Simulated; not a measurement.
# Li: a closer look at a trial structure

The task, for Li: compute bands, density of states and charges, tighten the relaxation, compute its phonons and see how the gap depends on the functional.

Method: DFT PBE, scalar-relativistic, plane waves, PAW, unless a step names another level.

2 further runs of the same task are left out: 1 that didn't finish, 1 set aside as unsound or not needed.

## (1) The starting structure

It takes space group P6/mmm (No. 191, hexagonal). The conventional cell has a = 2.936 Å, b = 2.936 Å, c = 2.715 Å, α = 90.00°, β = 90.00°, γ = 120.00°. Around Li (site symmetry 6/mmm) lie 8 Li at 2.71 to 2.94 Å.

As a file:

```cif
data_structure
_symmetry_space_group_name_H-M 'P 1'
_symmetry_Int_Tables_number 1
_cell_length_a 2.9358
_cell_length_b 2.9358
_cell_length_c 2.7147
_cell_angle_alpha 90.000
_cell_angle_beta 90.000
_cell_angle_gamma 120.000
_cell_volume 20.26
loop_
_atom_site_label
_atom_site_type_symbol
_atom_site_fract_x
_atom_site_fract_y
_atom_site_fract_z
_atom_site_occupancy
Li1 Li 0.00000 0.00000 0.00000 1
```

The cell was relaxed beforehand at this level, from a generated guess; it is a trial structure. At a tolerance of 0.05 Å it has space group P6/mmm (No. 191); it has 20.26 Å³/atom, an uncorrected energy of +0.06 eV/atom over the standard state.

## (2) Electronic structure at the relaxed geometry

Input file input.yaml:

```yaml
crystal:
  lattice:
    - [2.9357633016, 2.89e-08, 0.0]
    - [-1.4678816758, 2.5424455842, 0.0]
    - [0.0, 0.0, 2.7146827]
  atoms:
    - { symbol: Li, position: [0.0, 0.0, 0.0] }
basis:
  ecutwfc: 420
kpoints:
  mp_grid: { grid: [24, 24, 20] }
  band_path:
    path:
      - [[0.0, 0.0, 0.0], [0.5, 0.0, 0.0], [0.33333333, 0.33333333, 0.0], [0.0, 0.0, 0.0], [0.0, 0.0, 0.5], [0.5, 0.0, 0.5], [0.33333333, 0.33333333, 0.5], [0.0, 0.0, 0.5]]
      - [[0.5, 0.0, 0.5], [0.5, 0.0, 0.0]]
      - [[0.33333333, 0.33333333, 0.5], [0.33333333, 0.33333333, 0.0]]
    npoints: 14
hamiltonian:
  xc: pbe
scf:
  occupations: { method: gaussian, width: 0.1 }
  n_extra_bands: 6
output:
  forces: true
  stress: true
  eigenvalues: true
  populations: true
  dos: { projected: true, de: 0.02, nscf_kmesh: { grid: [29, 29, 24] } }
  bader: true
  write_density: true
  write_potential: true
  elf: true
  volumetric_format: npy
```

Run with:

```console
dft run input.yaml --threads 1 --pin off --max-ram 3072MiB --backend cpu --events-out ev --progress --plain --runs-dir out
```

Output, cut to the lines that bear on the results:

```text
Warning: RAYON_NUM_THREADS=1 ignored (pool sized by the plan → 1); use --threads N
scf.n_extra_bands = 6 over 2 filled bands (N_el = 3.0): the run solves 8 bands
[...]
Pseudopotentials: kind: paw
Pseudopotential: Li, paw, valence charge 3, recommended cutoff 420 eV (normal), Li.paw
Functional definition: PBE
[...]
Crystal: 1 atoms, lattice volume = 20.262 Å³
Basis set: ecut = 420 eV, 405 PW (Γ), exchange–correlation on 40×40×40 points (8 copies of the dense FFT grid, shifted against one another)
Bands: 8, of which v1, the nominal top of the filled ones, is band 2 counted from 1 (1 counted from 0)
Symmetry: 24 space group operations
Space group: P6/mmm (ITA 191), of the structure as read, at distance tolerance 2.7e-5 Å
k-points: 671 of 11520
[...]
SCF iter   1: F=—  HF=-204.623029 eV  |F-HF|=—  |Δ(HF+E_count)|=         —  Δρ=6.48e-4  dr2=1.13e-4  ethr=1.77e-3  ⟨swp⟩=4.2  Hψ=36210  notcnv=0  defer=328
[...]
SCF iter   6: F=-204.623047 eV  HF=-204.623047 eV  |F-HF|=1.14e-13  |Δ(HF+E_count)|=  6.25e-13  Δρ=1.94e-8  dr2=5.53e-14  ethr=1.00e-12  ⟨swp⟩=5.1  Hψ=21856  notcnv=0
[...]
NSCF: frozen V_eff on 129 k-points
NSCF: frozen V_eff on 1105 k-points
SCF converged after 6 iterations
Free energy (F): -204.623047 eV
[...]
E sigma→0 (E₀):  -204.621995 eV
Entropy (-TS):   -0.002105 eV (-2.105 meV/atom)
Fermi energy:    0.970296 eV
[...]
--- Forces (eV/Å), atoms counted from 1 ---
  atom   1  Li     0.00000000     0.00000000     0.00000000
[...]
--- Stress (GPa, compression-positive) ---
       -0.001017       0.000000       0.000000
       -0.000000      -0.001017       0.000000
        0.000000       0.000000       0.020668
  P = ⅓ Tr σ = 0.0062 GPa (0.062 kbar)
--- Band table (eV; the first three rows and the last of 671) ---
  k-point 0: bands = ["-45.6463", "-2.5312", "13.2351", "14.5242", "14.5242", "15.9882", "18.7685", "18.7685"]
[...]
--- Löwdin populations: 1 site ---
  site symbol       q [e]
     0     Li      2.8685
  spilling = 0.043821 (of n_electrons = 3.000000)
--- Bader charges: 1 site ---
  site symbol  charge [e]  shift [e] shared [e]
     0     Li      0.7823     0.0008     0.0000
  maxima off the nuclei: 2, with 0.7823 electrons
  on the straight line to a nucleus their density falls by 3.9e-2 of itself; PAW files or a low cutoff
  can make one that falls by little (a run on other files and one at a higher cutoff tell): if they did, read the shared
  charge, to which what the maxima have on the atom's side is counted
  estimated error of the sums over rays = 6.4e-4 e
```

It took 45 s on 1 thread of Intel Xeon 6975P-C (Granite Rapids), shared host; peak memory 0.45 GiB.

By site:

| atom | Löwdin electrons |
| --- | --- |
| Li1 | 2.87 |

From bands.tsv, the levels nearest the Fermi level at the path's corners, in eV from the Fermi level:

```tsv
point	band 2	band 3	band 4
Γ	-3.50	12.27	13.55
M	-0.15	2.80	9.64
K	1.76	1.76	5.57
Γ	-3.50	12.27	13.55
A	-0.62	2.06	16.19
L	3.76	4.06	6.37
H	5.18	5.64	5.64
A	-0.62	2.06	16.19
L	3.76	4.06	6.37
M	-0.15	2.80	9.64
H	5.18	5.64	5.64
K	1.76	1.76	5.57
```

States per cell in windows of 1 eV, from dos.tsv and pdos.tsv (zero at the Fermi level):

| from | to | total | Li 2s |
| --- | --- | --- | --- |
| -8 | -7 | 0.00 | 0.00 |
| -7 | -6 | 0.00 | 0.00 |
| -6 | -5 | 0.00 | 0.00 |
| -5 | -4 | 0.00 | 0.00 |
| -4 | -3 | 0.05 | 0.05 |
| -3 | -2 | 0.21 | 0.20 |
| -2 | -1 | 0.31 | 0.29 |
| -1 | 0 | 0.43 | 0.31 |
| 0 | 1 | 0.41 | 0.20 |
| 1 | 2 | 0.28 | 0.10 |
| 2 | 3 | 0.33 | 0.13 |
| 3 | 4 | 0.61 | 0.21 |
| 4 | 5 | 0.62 | 0.08 |
| 5 | 6 | 0.42 | 0.06 |

Below -8 eV lie 2 or so more states.

Density in a lattice plane of the grid's cell (edges 2.94 and 2.71 Å, at 0.000 of the third edge), which holds Li.

Ten even steps from ' ' (0.05 e/Å³) to '@' (9.47 e/Å³):
```
##**==::..                              ..::==**
==--::..                                  ..::--
......                                      ....
                                                
                                                
                                                
                                                
                                                
                                                
                                                
                                                
                                                
                                                
                                                
......                                      ....
==--::..                                  ..::--
##**==::..                              ..::==**
@@%%**--..                              ..--**%%
```
Columns run along the first of these edges and rows up along the second, over one cell in 24 and 18 even steps from the bottom left corner. Atoms in the plane (fractional): Li at (0.00, 0.00).

ELF in the same plane.

Values, 12 rows by 12 columns:
```
0.96 0.92 0.45 0.04 0.07 0.36 0.49 0.36 0.07 0.04 0.45 0.92
0.70 0.53 0.14 0.03 0.15 0.44 0.55 0.44 0.15 0.03 0.14 0.53
0.14 0.08 0.03 0.09 0.33 0.55 0.61 0.55 0.33 0.09 0.03 0.08
0.04 0.05 0.12 0.29 0.51 0.62 0.65 0.62 0.51 0.29 0.12 0.05
0.18 0.23 0.34 0.50 0.61 0.67 0.68 0.67 0.61 0.50 0.34 0.23
0.35 0.38 0.47 0.57 0.64 0.68 0.69 0.68 0.64 0.57 0.47 0.38
0.18 0.23 0.34 0.50 0.61 0.67 0.68 0.67 0.61 0.50 0.34 0.23
0.04 0.05 0.12 0.29 0.51 0.62 0.65 0.62 0.51 0.29 0.12 0.05
0.14 0.08 0.03 0.09 0.33 0.55 0.61 0.55 0.33 0.09 0.03 0.08
0.70 0.53 0.14 0.03 0.15 0.44 0.55 0.44 0.15 0.03 0.14 0.53
0.96 0.92 0.45 0.04 0.07 0.36 0.49 0.36 0.07 0.04 0.45 0.92
1.00 0.96 0.60 0.07 0.06 0.32 0.47 0.32 0.06 0.07 0.60 0.96
```
Columns run along the first of these edges and rows up along the second, over one cell in 12 and 12 even steps from the bottom left corner. Atoms in the plane (fractional): Li at (0.00, 0.00).

Both are smooth fields of the valence electrons: close to the nuclei they are not physical.

Outside the cores ELF peaks at 0.70 between the atoms, 2.2 Å from Li.

## (3) Changed: ecutrho_ratio 9

Input file input.yaml:

```yaml
crystal:
  lattice:
    - [2.9357633016, 2.89e-08, 0.0]
    - [-1.4678816758, 2.5424455842, 0.0]
    - [0.0, 0.0, 2.7146827]
  atoms:
    - { symbol: Li, position: [0.0, 0.0, 0.0] }
basis:
  ecutwfc: 420
  ecutrho_ratio: 9
kpoints:
  mp_grid: { grid: [24, 24, 20] }
hamiltonian:
  xc: pbe
scf:
  occupations: { method: gaussian, width: 0.1 }
output:
  forces: true
  eigenvalues: true
  stress: true
```

Run with:

```console
dft run input.yaml --threads 1 --pin off --max-ram 3072MiB --backend cpu --events-out ev --progress --plain --runs-dir out
```

Output, cut to the lines that bear on the results:

```text
Warning: RAYON_NUM_THREADS=1 ignored (pool sized by the plan → 1); use --threads N
[...]
[... 3 set-up lines as earlier in the session ...]
[...]
Crystal: 1 atoms, lattice volume = 20.262 Å³
Basis set: ecut = 420 eV, 405 PW (Γ), exchange–correlation on 60×60×60 points (8 copies of the dense FFT grid, shifted against one another)
Bands: 6, of which v1, the nominal top of the filled ones, is band 2 counted from 1 (1 counted from 0)
[... 2 set-up lines as earlier in the session ...]
k-points: 671 of 11520
[...]
SCF iter   1: F=—  HF=-204.623028 eV  |F-HF|=—  |Δ(HF+E_count)|=         —  Δρ=6.47e-4  dr2=1.13e-4  ethr=1.77e-3  ⟨swp⟩=4.2  Hψ=31076  notcnv=0
[...]
SCF iter   6: F=-204.623047 eV  HF=-204.623047 eV  |F-HF|=1.14e-13  |Δ(HF+E_count)|=  1.31e-12  Δρ=7.72e-9  dr2=8.89e-15  ethr=1.00e-12  ⟨swp⟩=1.8  Hψ=12426  notcnv=0
[...]
SCF converged after 6 iterations
Free energy (F): -204.623047 eV
[...]
E sigma→0 (E₀):  -204.621994 eV
Entropy (-TS):   -0.002105 eV (-2.105 meV/atom)
Fermi energy:    0.970296 eV
[...]
--- Forces (eV/Å), atoms counted from 1 ---
  atom   1  Li     0.00000000    -0.00000000     0.00000000
[...]
--- Stress (GPa, compression-positive) ---
       -0.001013      -0.000000       0.000000
        0.000000      -0.001013       0.000000
        0.000000       0.000000       0.020669
  P = ⅓ Tr σ = 0.0062 GPa (0.062 kbar)
--- Band table (eV; the first three rows and the last of 671) ---
  k-point 0: bands = ["-45.6463", "-2.5312", "13.2351", "14.5242", "14.5242", "15.9882"]
[...]
```

Run time: 2.3 s. Hardware: 1 thread of Intel Xeon 6975P-C (Granite Rapids), shared host; peak memory 0.44 GiB.

| run | ending | energy change | pressure (GPa) | gap (eV) | force (eV/Å) | cycles | time |
| --- | --- | --- | --- | --- | --- | --- | --- |
| step 2 | converged | 0 | 0.0 | 0.00 | 0.00 | 6 | 45 s |
| variant | converged | 0.0 meV/atom | 0.0 | 0.00 | 0.00 | 6 | 2.3 s |

Changing the numerical grids leaves the energy as it was (0.0 meV/atom).

## (4) A stricter relaxation, on the response runs' mesh and smearing

Input file input.yaml:

```yaml
crystal:
  lattice:
    - [2.9357633016, 2.89e-08, 0.0]
    - [-1.4678816758, 2.5424455842, 0.0]
    - [0.0, 0.0, 2.7146827]
  atoms:
    - { symbol: Li, position: [0.0, 0.0, 0.0] }
basis:
  ecutwfc: 420
kpoints:
  mp_grid: { grid: [24, 24, 20] }
hamiltonian:
  xc: pbe
scf:
  occupations: { method: fermi_dirac, width: 0.15 }
output:
  forces: true
  stress: true
  eigenvalues: true
relax:
  adjacent_minimum: "off"
  f_tol: 0.001
  max_steps: 60
  cell: { stress_tol: 0.01 }
```

Run with:

```console
dft run input.yaml --threads 1 --pin off --max-ram 3072MiB --backend cpu --events-out ev --progress --plain --runs-dir out
```

Output, cut to the lines that bear on the results:

```text
Warning: RAYON_NUM_THREADS=1 ignored (pool sized by the plan → 1); use --threads N
[...]
[... 3 set-up lines as earlier in the session ...]
[...]
Crystal: 1 atoms, lattice volume = 20.262 Å³
Basis set: ecut = 420 eV, 405 PW (Γ), exchange–correlation on 40×40×40 points (8 copies of the dense FFT grid, shifted against one another)
Bands: 6, of which v1, the nominal top of the filled ones, is band 2 counted from 1 (1 counted from 0)
[... 2 set-up lines as earlier in the session ...]
k-points: 671 of 11520
[...]
SCF iter   1: F=—  HF=-204.638728 eV  |F-HF|=—  |Δ(HF+E_count)|=         —  Δρ=6.14e-4  dr2=9.56e-5  ethr=1.77e-3  ⟨swp⟩=4.3  Hψ=30924  notcnv=0
[...]
Free energy (F): -204.638763 eV
[...]
E sigma→0 (E₀):  -204.622010 eV
Entropy (-TS):   -0.033507 eV (-33.507 meV/atom)
Fermi energy:    0.964534 eV
[...]
--- Forces (eV/Å), atoms counted from 1 ---
  atom   1  Li    -0.00000000    -0.00000000     0.00000000
[...]
--- Stress (GPa, compression-positive) ---
       -0.000772       0.000000      -0.000000
       -0.000000      -0.000772      -0.000000
       -0.000000      -0.000000       0.001330
  P = ⅓ Tr σ = -0.0001 GPa (-0.001 kbar)
--- Band table (eV; the first three rows and the last of 671) ---
  k-point 0: bands = ["-45.6679", "-2.5395", "13.1989", "14.4597", "14.4597", "15.9423"]
[...]
--- Relaxed structure (3 steps of the walk, 3 accepted, 1 SCFs on fresh bases) ---
  F+E_penalty+E_count = -204.63876323 eV   max|allowed force component| = 0.000e0 eV/Å   (the final SCF, on the basis selected at the relaxed cell)
  cell:  # Å, volume = 20.3525 Å³
    - [2.9407282449817815, 2.893260474666038e-8, 0.0]
    - [-1.4703641475472613, 2.5467453513143483, 0.0]
    - [0.0, 0.0, 2.717547487264342]
  atoms:
    - { symbol: Li, position: [0.0, 0.0, 0.0] }
```

Run time: 10 s. Hardware: 1 thread of Intel Xeon 6975P-C (Granite Rapids), shared host; peak memory 0.46 GiB.

Step by step:

```
step  E - E(step 1) (eV/cell)  largest force component (eV/Å)  pressure (GPa)  volume (Å³)
   1                   0.0000                          0.0000            0.06        20.26
   2                   0.0000                          0.0000            0.03        20.30
   3                   0.0000                          0.0000            0.00        20.35
   4                   0.0000                          0.0000            0.00        20.35
```

Step 1 is the start. Step 4 repeats the geometry before it on a plane-wave basis chosen anew for that cell, so its energy need not be comparable with the rows above.

|  | before | after | change |
| --- | --- | --- | --- |
| a (Å) | 2.936 | 2.941 | +0.2 % |
| b (Å) | 2.936 | 2.941 | +0.2 % |
| c (Å) | 2.715 | 2.718 | +0.1 % |
| volume (Å³/atom) | 20.26 | 20.35 | +0.4 % |
| shortest distance (Å) | 2.715 | 2.718 | +0.1 % |
| space group (0.01 Å) | P6/mmm | P6/mmm | same |

Forces and stress were held to the start's 24 operations: a distortion of lower symmetry was not tested.

## (5) Phonon dispersion

Input file input.yaml:

```yaml
crystal:
  lattice:
    - [2.940728245, 2.89e-08, 0.0]
    - [-1.4703641475, 2.5467453513, 0.0]
    - [0.0, 0.0, 2.7175474873]
  atoms:
    - { symbol: Li, position: [0.0, 0.0, 0.0] }
basis:
  ecutwfc: 420
kpoints:
  mp_grid: { grid: [24, 24, 20] }
hamiltonian:
  xc: pbe
scf:
  occupations: { method: fermi_dirac, width: 0.15 }
output:
  eigenvalues: true
phonons:
  method: dfpt
  eigenvectors: true
  qmesh: [3, 3, 4]
  temperatures: { t_max: 1000, t_step: 100 }
  qpath:
    path:
      - [[0.0, 0.0, 0.0], [0.5, 0.0, 0.0], [0.33333333, 0.33333333, 0.0], [0.0, 0.0, 0.0], [0.0, 0.0, 0.5], [0.5, 0.0, 0.5], [0.33333333, 0.33333333, 0.5], [0.0, 0.0, 0.5]]
      - [[0.5, 0.0, 0.5], [0.5, 0.0, 0.0]]
      - [[0.33333333, 0.33333333, 0.5], [0.33333333, 0.33333333, 0.0]]
    npoints: 8
```

Run with:

```console
dft run input.yaml --threads 1 --pin off --max-ram 3072MiB --backend cpu --events-out ev --progress --plain --runs-dir out
```

Output, cut to the lines that bear on the results:

```text
Warning: RAYON_NUM_THREADS=1 ignored (pool sized by the plan → 1); use --threads N
[...]
[... 3 set-up lines as earlier in the session ...]
[...]
Crystal: 1 atoms, lattice volume = 20.352 Å³
Basis set: ecut = 420 eV, 405 PW (Γ), exchange–correlation on 40×40×40 points (8 copies of the dense FFT grid, shifted against one another)
Bands: 6, of which v1, the nominal top of the filled ones, is band 2 counted from 1 (1 counted from 0)
[... 1 set-up line as earlier in the session ...]
k-points: 671 of 11520
[...]
SCF iter   1: F=—  HF=-204.638746 eV  |F-HF|=—  |Δ(HF+E_count)|=         —  Δρ=6.19e-4  dr2=9.77e-5  ethr=1.77e-3  ⟨swp⟩=4.3  Hψ=30885  notcnv=0
[...]
SCF iter   6: F=-204.638763 eV  HF=-204.638763 eV  |F-HF|=2.84e-14  |Δ(HF+E_count)|=  1.05e-12  Δρ=5.90e-9  dr2=6.42e-15  ethr=1.00e-12  ⟨swp⟩=3.0  Hψ=12221  notcnv=0
[...]
  q = [0.3333, 0.3333, 0.2500] (star 4, 2 solved perturbations in 8180 linear systems a pass and spin channel, the states on 6000 of 11520 k-point pairs; hermiticity 2.33e-6, symmetrization 1.17e-6): 247.34 284.72 284.72
  q = [0.3333, 0.3333, -0.5000] (star 2, 2 solved perturbations in 4499 linear systems a pass and spin channel, the states on 3300 of 11520 k-point pairs; hermiticity 1.28e-6, symmetrization 6.41e-7): 300.10 300.10 385.54
  sum rule: each row above includes the acoustic sum rule's correction from the zone centre's row sums; it moved no ω² by more than (0.35 cm⁻¹)²
  mesh force constants: q→R imaginary residual 1.30e-16; ASR residual 3.159e-6 → 0.000e0 eV/Å²; symmetrization residual 6.661e-16 eV/Å²
  interpolated dispersion: 75 rows × 3 modes
  density of states and harmonic sums: on the 24×24×24 q-mesh, interpolated from the force constants of a 3×3×4 supercell (no non-analytic term)
  largest difference from the sums on the solved wave vectors: F 3.19e-2 eV, S 4.35e-5 and C_V 1.32e-5 eV/K
[...]
```

It took 3.3 min on 1 thread of Intel Xeon 6975P-C (Granite Rapids), shared host; peak memory 1.6 GiB.

From phbands.tsv, interpolated from the 3×3×4 mesh, the frequencies at the labelled points (cm⁻¹; i: imaginary):

```
point    frequencies
    M   133i 192 330
    K   140i 290 290
    A  126i 126i 332
    L    122 358 370
    H    300 300 386
```

Phonon density of states in bins of 20 cm⁻¹:

| bin centre (cm⁻¹) | share of modes (%) |
| --- | --- |
| -140 | 0.4 |
| -120 | 2.2 |
| -100 | 2.4 |
| -80 | 2.0 |
| -60 | 1.5 |
| -40 | 1.1 |
| -20 | 1.0 |
| 0 | 1.0 |
| 20 | 1.1 |
| 40 | 1.4 |
| 60 | 1.8 |
| 80 | 2.7 |
| 100 | 3.4 |
| 120 | 4.4 |
| 140 | 5.4 |
| 160 | 5.3 |
| 180 | 5.8 |
| 200 | 5.5 |
| 220 | 4.8 |
| 240 | 4.8 |
| 260 | 4.7 |
| 280 | 4.8 |
| 300 | 8.0 |
| 320 | 11.3 |
| 340 | 8.0 |
| 360 | 4.1 |
| 380 | 1.0 |

With imaginary modes the harmonic sums leave part of the spectrum out, so they are not quoted.

(Continued in part 2 of 2.)
